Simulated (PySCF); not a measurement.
# Cl₂H₄O₃Si₂Zr: NMR shieldings

Wanted: NMR shieldings for Cl₂H₄O₃Si₂Zr.

Programs: PySCF 2.14.0, with routines of our own; each step states its level. All values are computed. Atoms count from 0.

## 1. The starting structure

12 atoms, charge 0, multiplicity 1; geometry from: GFN1-xTB.

## 2. Relaxing the molecule at PBE0-D3(BJ)/def2-SVP

The job: settings as JSON, then the geometry in Å.

```
{"job": {"xc": "PBE0", "basis": "def2-SVP", "d3": "d3bj", "grid": 1, "maxiter": 30, "shake": 0.03, "kind": "geom"}, "charge": 0, "multiplicity": 1}
Zr     0.213000    -1.528860     0.870550
Cl    -0.398060    -1.864450     3.057990
Cl     0.889130    -3.438750    -0.037220
O      1.632640    -0.141070     0.777160
Si     1.379540     1.224740    -0.075700
O     -0.142780     1.264430    -0.741780
Si    -1.536380     0.411060    -0.922470
O     -1.385020    -0.950710    -0.090970
H      1.442210     2.372140     0.937850
H      2.342390     1.247280    -1.093900
H     -2.641260     1.218040    -0.321540
H     -1.679940     0.103400    -2.308980
```

The run is started by

```console
> OMP_NUM_THREADS=1 python heavy_run.py task.json out
```

The driver reads the jobs from task.json and runs them one after another.

Output:

```text
step   0  E = -1773.53838311  max force = 0.041886
step   1  E = -1773.55884006  max force = 0.015547
step   2  E = -1773.56182171  max force = 0.014655
step   3  E = -1773.56393697  max force = 0.009200
step   4  E = -1773.56443083  max force = 0.007088
step   5  E = -1773.56480514  max force = 0.002309
step   6  E = -1773.56485220  max force = 0.001169
step   7  E = -1773.56485080  max force = 0.001350
step   8  E = -1773.56483996  max force = 0.001394
step   9  E = -1773.56484615  max force = 0.000758
step  10  E = -1773.56484572  max force = 0.000474
step  11  E = -1773.56484476  max force = 0.000410
step  12  E = -1773.56484426  max force = 0.000439
step  13  E = -1773.56484404  max force = 0.000448
step  14  E = -1773.56484392  max force = 0.000452
step  15  E = -1773.56484379  max force = 0.000455
step  16  E = -1773.56484367  max force = 0.000458
step  17  E = -1773.56484355  max force = 0.000460
step  18  E = -1773.56484341  max force = 0.000462
step  19  E = -1773.56484328  max force = 0.000464
step  20  E = -1773.56484315  max force = 0.000465
step  21  E = -1773.56484302  max force = 0.000466
step  22  E = -1773.56484287  max force = 0.000466
step  23  E = -1773.56484274  max force = 0.000469
step  24  E = -1773.56484260  max force = 0.000469
step  25  E = -1773.56484246  max force = 0.000470
step  26  E = -1773.56484232  max force = 0.000471
step  27  E = -1773.56484218  max force = 0.000471
step  28  E = -1773.56484205  max force = 0.000472
step  29  E = -1773.56484189  max force = 0.000472
step  30  E = -1773.56484174  max force = 0.000472
optimisation not converged
```

It took 16 min on 1 thread of AMD EPYC, shared host; peak memory 0.76 GiB.

Relaxation path:

```
step  energy from step 0 (eV)  largest force component (eV/Å)
   0                   0.0000                          2.1539
   1                  -0.5567                          0.7995
   2                  -0.6378                          0.7536
   3                  -0.6954                          0.4731
   4                  -0.7088                          0.3645
   5                  -0.7190                          0.1187
   6                  -0.7203                          0.0601
   7                  -0.7202                          0.0694
   8                  -0.7199                          0.0717
   9                  -0.7201                          0.0390
  10                  -0.7201                          0.0244
  11                  -0.7201                          0.0211
  12                  -0.7200                          0.0226
  13                  -0.7200                          0.0230
  14                  -0.7200                          0.0232
  15                  -0.7200                          0.0234
  16                  -0.7200                          0.0236
  17                  -0.7200                          0.0237
  18                  -0.7200                          0.0238
  19                  -0.7200                          0.0239
  20                  -0.7200                          0.0239
  21                  -0.7200                          0.0240
  22                  -0.7200                          0.0240
  23                  -0.7200                          0.0241
  24                  -0.7200                          0.0241
  25                  -0.7200                          0.0242
  26                  -0.7200                          0.0242
  27                  -0.7200                          0.0242
  28                  -0.7200                          0.0243
  29                  -0.7200                          0.0243
  30                  -0.7200                          0.0243
```

Distances of close pairs at the start and the end, largest changes first:

```
   bond  before (Å)  after (Å)  change (Å)
Zr0–Si4       3.137      3.331      +0.194
Zr0–Si6       3.168      3.332      +0.164
Zr0–Cl2       2.220      2.354      +0.134
 Si4–H9       1.402      1.484      +0.083
 Si6–O7       1.603      1.676      +0.074
 Zr0–O3       1.987      1.921      -0.067
Zr0–Cl1       2.296      2.362      +0.067
Si6–H11       1.427      1.484      +0.057
```

The end geometry stands in the next job.

The optimisation stopped before it met its thresholds, so this geometry is not quite a stationary point, and what follows inherits that.

```
                         at the end point                value
  point group (found at 0.08 Å tolerance)                   Cs
rotational constants (GHz, main isotopes)  1.003, 0.512, 0.482
                        dipole moment (D)                 2.35
```

## 3. NMR shieldings: PBE0/pcSseg-1 Zr:us-x2c-TZVPall-2c, spin–orbit

The job: settings as JSON, then the geometry in Å.

```
{"job": {"kind": "hnmr", "xc": "PBE0", "basis": {"default": "pcSseg-1", "Zr": "us-x2c-TZVPall-2c"}, "rel": "so"}, "charge": 0, "multiplicity": 1}
Zr     0.310317    -1.596798     1.031075
Cl    -0.219158    -1.850162     3.319446
Cl     1.316448    -3.472931     0.027398
O      1.404115    -0.047770     0.725468
Si     1.246167     1.376162    -0.144172
O     -0.259596     1.346039    -0.842582
Si    -1.568749     0.329077    -0.934488
O     -1.201441    -1.017142    -0.005446
H      1.339038     2.527910     0.786322
H      2.283723     1.413926    -1.204611
H     -2.761933     1.002530    -0.364842
H     -1.773459    -0.093590    -2.342579
```

Method: PBE0/pcSseg-1 Zr:us-x2c-TZVPall-2c GIAO NMR shielding, X2C with spin-orbit coupling, screened-nuclear two-electron part, Gaussian nuclei, gas phase.

Output:

```text
spin-free SCF
coarse grid: 59096 points
cycle   1  E = -5328.5808316812  dE =  6.955e-01  |g| = 1.433e+00  |ddm| = 2.747e+01
cycle   2  E = -5326.2553632580  dE =  2.325e+00  |g| = 3.834e+00  |ddm| = 2.686e+00
cycle   3  E = -5328.9050351948  dE = -2.650e+00  |g| = 5.010e-01  |ddm| = 2.054e+00
cycle   4  E = -5328.9489596467  dE = -4.392e-02  |g| = 2.164e-01  |ddm| = 5.541e-01
cycle   5  E = -5328.9561673669  dE = -7.208e-03  |g| = 7.609e-02  |ddm| = 1.759e-01
cycle   6  E = -5328.9573296936  dE = -1.162e-03  |g| = 1.087e-02  |ddm| = 6.599e-02
cycle   7  E = -5328.9573485555  dE = -1.886e-05  |g| = 5.168e-03  |ddm| = 9.863e-03
cycle   8  E = -5328.9573539273  dE = -5.372e-06  |g| = 1.643e-03  |ddm| = 5.685e-03
final grid: 116864 points
cycle   9  E = -5328.9565671242  dE =  5.877e-07  |g| = 2.992e-03  |ddm| = 4.339e-03
cycle  10  E = -5328.9565631472  dE =  3.977e-06  |g| = 5.146e-03  |ddm| = 6.610e-03
cycle  11  E = -5328.9565690108  dE = -5.864e-06  |g| = 3.200e-04  |ddm| = 4.210e-03
cycle  12  E = -5328.9565690118  dE = -9.695e-10  |g| = 3.061e-04  |ddm| = 3.538e-04
cycle  13  E = -5328.9565690295  dE = -1.769e-08  |g| = 3.029e-05  |ddm| = 1.908e-04
cycle  14  E = -5328.9565690296  dE = -1.473e-10  |g| = 7.979e-06  |ddm| = 2.303e-05
converged SCF energy = -5328.9565690296
two-component SCF
cycle   1  E = -5328.7957535870  dE = -5.329e+03  |FDS-SDF| = 1.742e+01
cycle   2  E = -5329.1472648592  dE = -3.515e-01  |FDS-SDF| = 1.501e-01
cycle   3  E = -5329.1474206654  dE = -1.558e-04  |FDS-SDF| = 4.079e-03
cycle   4  E = -5329.1474233142  dE = -2.649e-06  |FDS-SDF| = 2.064e-03
cycle   5  E = -5329.1474236517  dE = -3.374e-07  |FDS-SDF| = 8.085e-04
cycle   6  E = -5329.1474237850  dE = -1.334e-07  |FDS-SDF| = 4.840e-04
cycle   7  E = -5329.1474238455  dE = -6.051e-08  |FDS-SDF| = 1.087e-04
cycle   8  E = -5329.1474238492  dE = -3.679e-09  |FDS-SDF| = 6.343e-05
converged, E = -5329.1474238492

Field gradients (au) and densities at the nuclei (bohr^-3)
atom        Vxx        Vyy        Vzz        centre      nuclear mean
  0 Zr    -0.0353    -0.5953     0.6305      67656.192      67512.221
  1 Cl    -0.2726    -0.3193     0.5920       2817.079       2817.028
  2 Cl    -0.2778    -0.3185     0.5963       2817.083       2817.031
  3 O     -0.2876    -0.3271     0.6147        282.403        282.402
  4 Si    -0.0123    -0.6057     0.6181       1575.922       1575.903
  5 O     -0.3246    -0.7414     1.0660        282.112        282.111
  6 Si    -0.0137    -0.6041     0.6178       1575.922       1575.903
  7 O     -0.2882    -0.3282     0.6164        282.402        282.401
  8 H     -0.0696    -0.0700     0.1396          0.363          0.363
  9 H     -0.0694    -0.0699     0.1393          0.363          0.363
 10 H     -0.0695    -0.0699     0.1395          0.363          0.363
 11 H     -0.0693    -0.0698     0.1391          0.363          0.363
without picture change
  0 Zr                           0.6498                    117509.500

Core orbital energies (eV)
atom   shell        mean    spread
  0 Zr 1s       -17875.094   0.000
  0 Zr 2s        -2496.354   0.000
  0 Zr 3s         -418.214   0.000
  0 Zr 4s          -59.398   0.000
  0 Zr 2p1/2     -2283.096   0.000
  0 Zr 2p3/2     -2197.401   0.006
  0 Zr 3p1/2      -338.490   0.000
  0 Zr 3p3/2      -324.641   0.016
  0 Zr 4p1/2       -37.405   0.000
  0 Zr 4p3/2       -35.628   0.090
  0 Zr 3d3/2      -184.174   0.015
  0 Zr 3d5/2      -181.707   0.020
  1 Cl 1s        -2777.298   0.000
  1 Cl 2s         -261.018   0.000
  1 Cl 3s          -22.877   0.000
  1 Cl 2p1/2      -198.852   0.000
  1 Cl 2p3/2      -197.177   0.039
  2 Cl 1s        -2777.316   0.000
  2 Cl 2s         -261.038   0.000
  2 Cl 3s          -22.911   0.000
  2 Cl 2p1/2      -198.873   0.000
  2 Cl 2p3/2      -197.197   0.040
  4 Si 1s        -1809.229   0.000
  4 Si 2s         -147.490   0.000
  4 Si 2p1/2      -102.009   0.000
  4 Si 2p3/2      -101.362   0.071
  6 Si 1s        -1809.230   0.000
  6 Si 2s         -147.491   0.000
  6 Si 2p1/2      -102.009   0.000
  6 Si 2p3/2      -101.363   0.071

vertical triplet (scalar unrestricted SCF): 6.001 eV

Shielding tensors (ppm)
atom      isotropic    diamagn.    paramagn.     s11        s22        s33       span
  0 Zr     1596.02     3545.30    -1949.28    1053.69    1664.87    2069.49    1015.79
  1 Cl      509.79     1124.95     -615.15     256.16     273.41     999.81     743.65
  2 Cl      505.02     1125.02     -619.99     255.29     261.71     998.07     742.78
  3 O       -20.16      402.53     -422.69    -201.89    -126.94     268.34     470.23
  4 Si      374.26      864.66     -490.40     351.63     373.70     397.44      45.81
  5 O       247.54      401.91     -154.37     180.96     217.40     344.27     163.31
  6 Si      374.25      864.64     -490.39     351.55     373.90     397.30      45.76
  7 O       -19.06      402.57     -421.63    -198.98    -126.77     268.56     467.54
  8 H        26.02       27.98       -1.96      22.83      23.49      31.74       8.91
  9 H        26.00       28.04       -2.04      22.83      23.49      31.69       8.86
 10 H        26.02       27.98       -1.96      22.83      23.48      31.74       8.90
 11 H        26.00       28.04       -2.04      22.83      23.48      31.68       8.85
```

Run time: 14 min. Hardware: 1 thread of AMD EPYC, shared host; peak memory 1.9 GiB.

In short:

```
                       quantity       value
energy from spin-orbit coupling  -0.1909 Eh
```

The fields below are evaluated on a grid from the run's orbitals.

Frontier orbitals at PBE0/us-x2c-TZVPall-2c+pcSseg-1, with the share of their density that lies nearest to each atom:

```
orbital  energy (eV)                                                   lies on
   HOMO        -9.00                        O5 23 %; 4 H atoms about 14 % each
   LUMO        -1.78  Zr0 68 %; Cl1, Cl2 about 7 % each; O3, O7 about 7 % each
```

ELF in a plane through or near 6 of the atoms.

Ten even steps from '0' (0.00) to '9' (0.87):
```
0000000000000000000000000000
0000000000000000000000000000
0000000000000000000000000000
0000000000110000000000000000
0000000002331013420000000000
0000000014300378862000000000
0000000012195598983000000000
0000000012173682951000000000
0000000258842489637710000000
0000003798595011545650000000
0000002698595011545550000000
0000000247732489548820000000
0000000011283783941000000000
0000000012283798972000000000
0000000024310479862000000000
0000000002321014420000000000
0000000000110000000000000000
0000000000000000000000000000
0000000000000000000000000000
0000000000000000000000000000
```
The map spans 11.7 Å across and 9.8 Å up, centred on the molecule. Atoms in the plane (x, y in Å): Zr0 (1.9, 0.0), O3 (0.7, 1.4), Si4 (-1.0, 1.6), O5 (-1.6, 0.0), Si6 (-1.1, -1.5), O7 (0.6, -1.5).

On the surface of density 0.002 e/bohr³ the electrostatic potential runs from -0.46 V near Cl1 to 2.88 V near Zr0.

## 4. NMR shieldings: PBE0/pcSseg-1 Zr:us-x2c-TZVPall-2c, spin-free

Settings changed since step 3:

```diff
@@ -1,2 +1,2 @@
-{"job": {"kind": "hnmr", "xc": "PBE0", "basis": {"default": "pcSseg-1", "Zr": "us-x2c-TZVPall-2c"}, "rel": "so"}, "charge": 0, "multiplicity": 1}
+{"job": {"kind": "hnmr", "xc": "PBE0", "basis": {"default": "pcSseg-1", "Zr": "us-x2c-TZVPall-2c"}, "rel": "sf"}, "charge": 0, "multiplicity": 1}
 Zr     0.310317    -1.596798     1.031075
```

With the program's defaults for keys left out, this is: PBE0/pcSseg-1 Zr:us-x2c-TZVPall-2c GIAO NMR shielding, spin-free X2C, Gaussian nuclei, gas phase.

Output:

```text
spin-free SCF
coarse grid: 59096 points
cycle   1  E = -5328.5808316812  dE =  6.955e-01  |g| = 1.433e+00  |ddm| = 2.747e+01
cycle   2  E = -5326.2553632580  dE =  2.325e+00  |g| = 3.834e+00  |ddm| = 2.686e+00
cycle   3  E = -5328.9050351948  dE = -2.650e+00  |g| = 5.010e-01  |ddm| = 2.054e+00
cycle   4  E = -5328.9489596467  dE = -4.392e-02  |g| = 2.164e-01  |ddm| = 5.541e-01
cycle   5  E = -5328.9561673669  dE = -7.208e-03  |g| = 7.609e-02  |ddm| = 1.759e-01
cycle   6  E = -5328.9573296936  dE = -1.162e-03  |g| = 1.087e-02  |ddm| = 6.599e-02
cycle   7  E = -5328.9573485555  dE = -1.886e-05  |g| = 5.168e-03  |ddm| = 9.863e-03
cycle   8  E = -5328.9573539273  dE = -5.372e-06  |g| = 1.643e-03  |ddm| = 5.685e-03
final grid: 116864 points
cycle   9  E = -5328.9565671242  dE =  5.877e-07  |g| = 2.992e-03  |ddm| = 4.339e-03
cycle  10  E = -5328.9565631472  dE =  3.977e-06  |g| = 5.146e-03  |ddm| = 6.610e-03
cycle  11  E = -5328.9565690108  dE = -5.864e-06  |g| = 3.200e-04  |ddm| = 4.210e-03
cycle  12  E = -5328.9565690118  dE = -9.695e-10  |g| = 3.061e-04  |ddm| = 3.538e-04
cycle  13  E = -5328.9565690295  dE = -1.769e-08  |g| = 3.029e-05  |ddm| = 1.908e-04
cycle  14  E = -5328.9565690296  dE = -1.473e-10  |g| = 7.979e-06  |ddm| = 2.303e-05
converged SCF energy = -5328.9565690296
check of the scalar solution
cycle   1  E = -5328.9565690296  dE = -5.329e+03  |FDS-SDF| = 1.437e+00
cycle   2  E = -5328.9567380942  dE = -1.691e-04  |FDS-SDF| = 8.725e-04
cycle   3  E = -5328.9567380943  dE = -1.392e-10  |FDS-SDF| = 2.812e-05
converged, E = -5328.9567380943

Field gradients (au) and densities at the nuclei (bohr^-3)
atom        Vxx        Vyy        Vzz        centre      nuclear mean
  0 Zr    -0.0352    -0.5947     0.6298      67640.379      67496.408
  1 Cl    -0.2722    -0.3189     0.5911       2817.095       2817.044
  2 Cl    -0.2774    -0.3181     0.5955       2817.099       2817.047
  3 O     -0.2876    -0.3270     0.6145        282.403        282.402
  4 Si    -0.0123    -0.6057     0.6181       1575.926       1575.907
  5 O     -0.3246    -0.7414     1.0660        282.112        282.111
  6 Si    -0.0137    -0.6041     0.6178       1575.925       1575.906
  7 O     -0.2882    -0.3281     0.6163        282.402        282.401
  8 H     -0.0696    -0.0700     0.1396          0.363          0.363
  9 H     -0.0694    -0.0699     0.1393          0.363          0.363
 10 H     -0.0695    -0.0699     0.1395          0.363          0.363
 11 H     -0.0693    -0.0698     0.1391          0.363          0.363
without picture change
  0 Zr                           0.6495                    117511.331

Core orbital energies (eV)
atom   shell        mean    spread
  0 Zr 1s       -17875.540   0.000
  0 Zr 2s        -2496.439   0.000
  0 Zr 3s         -418.233   0.000
  0 Zr 4s          -59.402   0.000
  0 Zr 2p        -2225.339   0.010
  0 Zr 3p         -329.157   0.028
  0 Zr 4p          -36.207   0.133
  0 Zr 3d         -182.699   0.022
  1 Cl 1s        -2777.297   0.000
  1 Cl 2s         -261.017   0.000
  1 Cl 3s          -22.877   0.000
  1 Cl 2p         -197.734   0.061
  2 Cl 1s        -2777.315   0.000
  2 Cl 2s         -261.038   0.000
  2 Cl 3s          -22.911   0.000
  2 Cl 2p         -197.755   0.062
  4 Si 1s        -1809.229   0.000
  4 Si 2s         -147.490   0.000
  4 Si 2p         -101.577   0.122
  6 Si 1s        -1809.230   0.000
  6 Si 2s         -147.491   0.000
  6 Si 2p         -101.578   0.121

Shielding tensors (ppm)
atom      isotropic    diamagn.    paramagn.     s11        s22        s33       span
  0 Zr     1221.41     3762.46    -2541.05     688.77    1294.79    1680.66     991.89
  1 Cl      523.35     1142.56     -619.21     269.50     287.00    1013.54     744.04
  2 Cl      518.45     1142.63     -624.18     268.58     274.93    1011.85     743.27
  3 O       -16.17      402.31     -418.49    -195.49    -120.06     267.03     462.52
  4 Si      383.02      874.79     -491.77     359.60     383.00     406.46      46.85
  5 O       246.40      401.74     -155.35     180.39     216.17     342.63     162.24
  6 Si      383.02      874.77     -491.75     359.51     383.22     406.33      46.82
  7 O       -15.00      402.35     -417.35    -192.45    -119.81     267.25     459.70
  8 H        26.20       27.98       -1.78      23.06      23.69      31.85       8.79
  9 H        26.18       28.05       -1.87      23.06      23.68      31.79       8.73
 10 H        26.20       27.98       -1.78      23.06      23.68      31.85       8.78
 11 H        26.18       28.04       -1.86      23.06      23.68      31.79       8.72
```

Wall time 4 min (1 thread of AMD EPYC, shared host); peak memory 1.5 GiB.

## 5. Shieldings side by side

```
                                                   run     Zr0    Cl1    Cl2    Si6    Si4     O7     O3    time
step 3, PBE0/pcSseg-1 Zr:us-x2c-TZVPall-2c, spin–orbit  1596.0  509.8  505.0  374.2  374.3  -19.1  -20.2  14 min
 step 4, PBE0/pcSseg-1 Zr:us-x2c-TZVPall-2c, spin-free  1221.4  523.3  518.5  383.0  383.0  -15.0  -16.2   4 min
```

## 6. Summary of results

| quantity | value |
| --- | --- |
| point group | Cs |
| rotational constants (main isotopes) | 1.00, 0.51, 0.48 GHz |
| energy from spin-orbit coupling (step 3, PBE0/pcSseg-1 Zr:us-x2c-TZVPall-2c, spin–orbit) | -0.1909 Eh |
| shieldings (step 3, PBE0/pcSseg-1 Zr:us-x2c-TZVPall-2c, spin–orbit) | Zr0 1596.0, Cl1 509.8, Cl2 505.0, O3 -20.2, Si4 374.3, O5 247.5, Si6 374.2, O7 -19.1 ppm |
| potential on the surface of density 0.002 e/bohr³, 1st and 99th percentile | -0.46 V and 2.88 V |
| shieldings (step 4, PBE0/pcSseg-1 Zr:us-x2c-TZVPall-2c, spin-free) | Zr0 1221.4, Cl1 523.3, Cl2 518.5, O3 -16.2, Si4 383.0, O5 246.4, Si6 383.0, O7 -15.0 ppm |

The start of the PBE0/def2-SVP relaxation was shaken at random by about 0.03 Å, so part of the energy gained, and of the first lengths quoted, undoes that. The optimisation took 30 steps and gained 0.720 eV; among the close pairs (by a distance rule), Zr0–Si4 changed most, from 3.137 to 3.331 Å. No frequency check was run at this level, so the end point may be a saddle. A contracted two-component basis is stiff near heavy nuclei, so the absolute shieldings of the heavy atoms from it are rough. In step 3, Zr0 has the widest tensor, 1016 ppm. By nearest atom (PBE0/us-x2c-TZVPall-2c+pcSseg-1), the HOMO sits on O5 23 %; 4 H atoms about 14 % each and the LUMO on Zr0 68 %; Cl1, Cl2 about 7 % each. Zr0 moves most between the runs, by 375 ppm; the labels say what changes from run to run.
